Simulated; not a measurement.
**F2H4Si2: atomisation energy in Python**

The task is an atomisation energy, for F2H4Si2.

All numbers are computed with the Python package of the program. Level of theory: PBE+D4/aug-cc-pVDZ.

### Step 1. The structure

Bond lengths: F1–Si2 1.602 Å, Si2–Si3 2.308 Å, Si3–F4 1.605 Å, Si2–H5 1.505 Å, Si2–H6 1.485 Å, Si3–H7 1.494 Å, Si3–H8 1.461 Å. Angles: F1–Si2–Si3 112.0°, F1–Si2–H5 105.9°, F1–Si2–H6 105.8°, Si3–Si2–H5 112.9°, Si3–Si2–H6 111.2°, H5–Si2–H6 108.6°, Si2–Si3–F4 111.9°, Si2–Si3–H7 110.5°, Si2–Si3–H8 110.8°, F4–Si3–H7 105.9°, F4–Si3–H8 110.1°, H7–Si3–H8 107.4°.

f2h4si2.xyz, read by the script:

```xyz
8

F    -1.91570    1.22780   -0.30590
Si   -0.35340    1.09720    0.02130
Si    0.34690   -1.10240    0.03430
F     0.26660   -1.76480   -1.42530
H     0.35630    1.93140   -1.01090
H    -0.16410    1.72780    1.35240
H     1.78040   -1.19370    0.44690
H    -0.43190   -1.88890    0.98720
```

### Step 2. The script

Contents of run_tae.py:

```python
# -*- coding: utf-8 -*-
"""Atomisation energy of F2H4Si2 at the given geometry."""

from collections import Counter

import dft as az

params = {
    "basis_set": "aug-cc-pVDZ",
    "xc": "pbe",
    "dispersion": "d4",
}


def single_point(molecule, charge=0, unpaired=0):
    calc = (
        molecule.calculation()
        .basis(gaussian=params["basis_set"])
        .functional(params["xc"], dispersion=params["dispersion"])
    )
    if charge:
        calc = calc.charge(charge)
    if unpaired:
        calc = calc.spin("collinear", total=unpaired)
    report = calc.run(threads=1, backend="cpu").report
    if report["published_state_doubts"]:
        print("  doubts:", report["published_state_doubts"])
    return report["free_energy_ev"]

system = az.Crystal.molecule_from_extxyz("f2h4si2.xyz")

# Hund ground states
unpaired = {"F": 1, "Si": 2, "H": 1}
counts = Counter(site.symbol for site in system.cartesian_sites)
atom_energy = {s: single_point(az.Crystal.molecule().atom(s, (0, 0, 0)), 0, unpaired[s]) for s in counts}
whole = single_point(system, 0, 0)
for s, e in atom_energy.items():
    print(f"{s:2s} x{counts[s]}  {e:14.5f} eV")
print(f"F2H4Si2: {whole:.5f} eV")
split = sum(counts[s] * e for s, e in atom_energy.items()) - whole
print(f"atomisation energy (no zero-point term): {96.485332 * split:.1f} kJ/mol, {split / sum(counts.values()):.3f} eV an atom")
```

### Step 3. The run

On the command line:

```
> python run_tae.py
```

Standard output:

```text
F  x2     -2711.32223 eV
Si x2     -7870.08568 eV
H  x4       -13.58459 eV
F2H4Si2: -21243.72488 eV
atomisation energy (no zero-point term): 2563.7 kJ/mol, 3.321 eV an atom
```

Run time: 5.6 s. Hardware: 1 thread of Arm Neoverse V1, shared host; peak memory 0.24 GiB.

### Step 4. The runs side by side

The 4 runs, in the order started:

| run | system | unpaired or total moment | energy (eV) | <S²> | SCF cycles | CPU time (s) |
| --- | --- | --- | --- | --- | --- | --- |
| 1 | F | 1 | -2711.3222 | 0.75 | 30 | 0.27 |
| 2 | Si | 2 | -7870.0857 | 2.00 | 29 | 0.59 |
| 3 | H | 1 | -13.5846 | 0.75 | 9 | 0.06 |
| 4 | F2H4Si2 | not set | -21243.7249 | 0.00 | 15 | 4.2 |

Totals carry meaning only in balanced differences at one level of theory.

### Step 5. Summary of results

| quantity | value |
| --- | --- |
| atomisation energy, no zero point | 2563.7 kJ/mol |
| runs compared | 4 |

In words: Zero-point motion and spin-orbit terms of the atoms are left out, and both would lower it. 2563.7 kJ/mol from the electronic energies, without the zero-point term. Notes:
- The geometry is a force-field or estimated start, not a minimum of this method, and the basis set is short of its limit. All parts are taken at fixed geometry, without zero-point energy.
- For Al to Cl the sets with a tight d function, cc-pV(X+d)Z, are usual.
